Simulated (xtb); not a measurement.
# CH4FNOSi (SMILES [H]/N=C(/O)[SiH2]F): GFN2-xTB (ALPB acetone)

Wanted: a structure relaxation of CH4FNOSi. 

Program for the calculation: xtb 6.7.1 later snapshot.

5 further runs of the same task are left out: 5 set aside as unsound or not needed.

**1. The molecule**

CH4FNOSi: 9 atoms, total charge 0, spin state singlet. SMILES: `[H]/N=C(/O)[SiH2]F`. Geometry: relaxed at GFN2-xTB. This is one conformer, not always the lowest. The run starts from this shape.

Bond lengths: N1–C2 1.264 Å, C2–O3 1.343 Å, C2–Si4 1.909 Å, Si4–F5 1.614 Å, N1–H6 1.013 Å, O3–H7 0.972 Å, Si4–H8 1.452 Å, Si4–H9 1.452 Å. Some angles: N1–C2–O3 117.9°, N1–C2–Si4 130.7°, O3–C2–Si4 111.4°, C2–Si4–F5 105.0°, C2–N1–H6 115.1°, C2–O3–H7 108.5°, C2–Si4–H8 111.1°, C2–Si4–H9 111.1°, F5–Si4–H8 106.0°, F5–Si4–H9 106.0°.

**2. A structure relaxation at GFN2-xTB (ALPB acetone)**

File coord:

```
$coord
      2.028828864659      2.280483692676     -1.091845960286  n
      1.222936261552      0.259648369524     -0.105805765718  c
      2.931815596051     -1.405559394235      0.756362881381  o
     -2.145632836423     -0.922091862511      0.414624809004  si
     -3.936394003902      1.266362167895     -0.728073681296  f
      0.671740945521      3.480667651687     -1.710863546930  h
      4.611082922177     -0.727298893585      0.455480687819  h
     -2.645484293647     -3.168258128764     -1.079373767864  h
     -2.738912353249     -1.063972499948      3.089513241151  h
$end
```

Run with:

```bash
$ xtb coord --opt --alpb acetone > coord.out 2> xtb.err
```

What it wrote:

```text
* xtb version 6.7.1
[...]
      * Solvation model:               ALPB
        Solvent                        acetone
[...]
        Solvent mass                       5.8080E+01 g/mol
[...]
          :  # basis functions                  30          :
[...]
          :  # electrons                        30          :
[...]
          :  Hamiltonian                  GFN2-xTB          :
[...]
          :  net charge                          0          :
          :  unpaired electrons                  0          :
[...]
   *** convergence criteria satisfied after 12 iterations ***
[...]
   *** GEOMETRY OPTIMIZATION CONVERGED AFTER 4 ITERATIONS ***
[...]
   *** convergence criteria satisfied after 3 iterations ***
[...]
         ::                     SUMMARY                     ::
         :::::::::::::::::::::::::::::::::::::::::::::::::::::
         :: total energy             -17.680852130502 Eh    ::
         :: w/o Gsasa/hb/shift       -17.671994370109 Eh    ::
         :: gradient norm              0.000388720035 Eh/a0 ::
         :: HOMO-LUMO gap              3.384245643239 eV    ::
         ::.................................................::
         :: SCC energy               -17.811819046295 Eh    ::
         :: -> isotropic ES            0.061725348333 Eh    ::
         :: -> anisotropic ES         -0.001625642382 Eh    ::
         :: -> anisotropic XC          0.004778124860 Eh    ::
         :: -> dispersion             -0.004674597087 Eh    ::
         :: -> Gsolv                  -0.010970930948 Eh    ::
         ::    -> Gelec               -0.002113170555 Eh    ::
         ::    -> Gsasa               -0.010166748931 Eh    ::
         ::    -> Ghb                 -0.004615152726 Eh    ::
         ::    -> Gshift               0.005924141264 Eh    ::
[...]
        15        2.0000           -0.3759391             -10.2298 (HOMO)
        16                         -0.2515703              -6.8456 (LUMO)
[...]
     #   Z          covCN         q      C6AA      α(0)
     1   7          1.778    -0.392    31.094     8.258
     2   6          2.638     0.141    24.920     8.166
     3   8          1.670    -0.413    21.092     6.200
     4  14          3.433     0.535   103.253    19.864
     5   9          0.705    -0.290    12.220     4.128
     6   1          0.860     0.154     1.375     1.837
     7   1          0.804     0.366     0.553     1.168
     8   1          0.921    -0.050     4.096     3.165
     9   1          0.921    -0.050     4.098     3.166
[...]
     #   Z sym  total        # sym  WBO       # sym  WBO       # sym  WBO
 ---------------------------------------------------------------------------
     1   7      3.017 --     2      1.827     6      0.951     3      0.151
     2   6      3.896 --     1      1.827     3      1.153     4      0.817
     3   8      2.162 --     2      1.153     7      0.836     1      0.151
     4  14      3.760 --     5      1.070     8      0.890     9      0.890
                             2      0.817
     5   9      1.165 --     4      1.070
     6   1      0.976 --     1      0.951
     7   1      0.866 --     3      0.836
     8   1      0.997 --     4      0.890
     9   1      0.997 --     4      0.890
 ---------------------------------------------------------------------------
[...]
molecular dipole:
                 x           y           z       tot (Debye)
 q only:        0.234      -0.670       0.341
   full:        0.192      -0.655       0.333       1.930
molecular quadrupole (traceless):
[...]
          | TOTAL ENERGY              -17.680852130502 Eh   |
          | GRADIENT NORM               0.000388720035 Eh/α |
          | HOMO-LUMO GAP               3.384245643239 eV   |
           -------------------------------------------------
[...]
```

Standard error:

```text
normal termination of xtb
```

Wall time 0.034 s (1 thread of Arm Neoverse V2, shared host).

Step by step:

```tsv
step	energy from the first frame kept (eV)
0	0.0000
1	-0.0010
2	-0.0015
3	-0.0016
```

After the run. Bond lengths: N1–C2 1.266 Å, C2–O3 1.339 Å, C2–Si4 1.912 Å, Si4–F5 1.620 Å, N1–H6 1.013 Å, O3–H7 0.974 Å, Si4–H8 1.453 Å, Si4–H9 1.453 Å. Some angles: N1–C2–O3 118.3°, N1–C2–Si4 130.4°, O3–C2–Si4 111.3°, C2–Si4–F5 105.3°, C2–N1–H6 115.1°, C2–O3–H7 109.4°, C2–Si4–H8 111.2°, C2–Si4–H9 111.2°, F5–Si4–H8 105.5°, F5–Si4–H9 105.5°.

**3. Results**

Level: GFN2-xTB (ALPB acetone).

| quantity | value |
| --- | --- |
| total energy at the end | -17.68085 Eh |
| dipole moment | 1.93 D |
| HOMO energy | -10.23 eV |
| LUMO energy | -6.85 eV |
| HOMO–LUMO gap | 3.38 eV |
| dispersion energy | -12.27 kJ/mol |
| solvent term in the energy | -28.8 kJ/mol |
| mean polarisability (D4 model) | 56.0 bohr³ |

In words: At the final geometry: Bond lengths: N1–C2 1.266 Å, C2–O3 1.339 Å, C2–Si4 1.912 Å, Si4–F5 1.620 Å, N1–H6 1.013 Å, O3–H7 0.974 Å, Si4–H8 1.453 Å, Si4–H9 1.453 Å. Some angles: N1–C2–O3 118.3°, N1–C2–Si4 130.4°, O3–C2–Si4 111.3°, C2–Si4–F5 105.3°, C2–N1–H6 115.1°, C2–O3–H7 109.4°, C2–Si4–H8 111.2°, C2–Si4–H9 111.2°, F5–Si4–H8 105.5°, F5–Si4–H9 105.5°. The optimisation took 4 steps and changed the energy by -0.002 eV. Mulliken charges run from -0.41 on O3 to +0.54 on Si4.
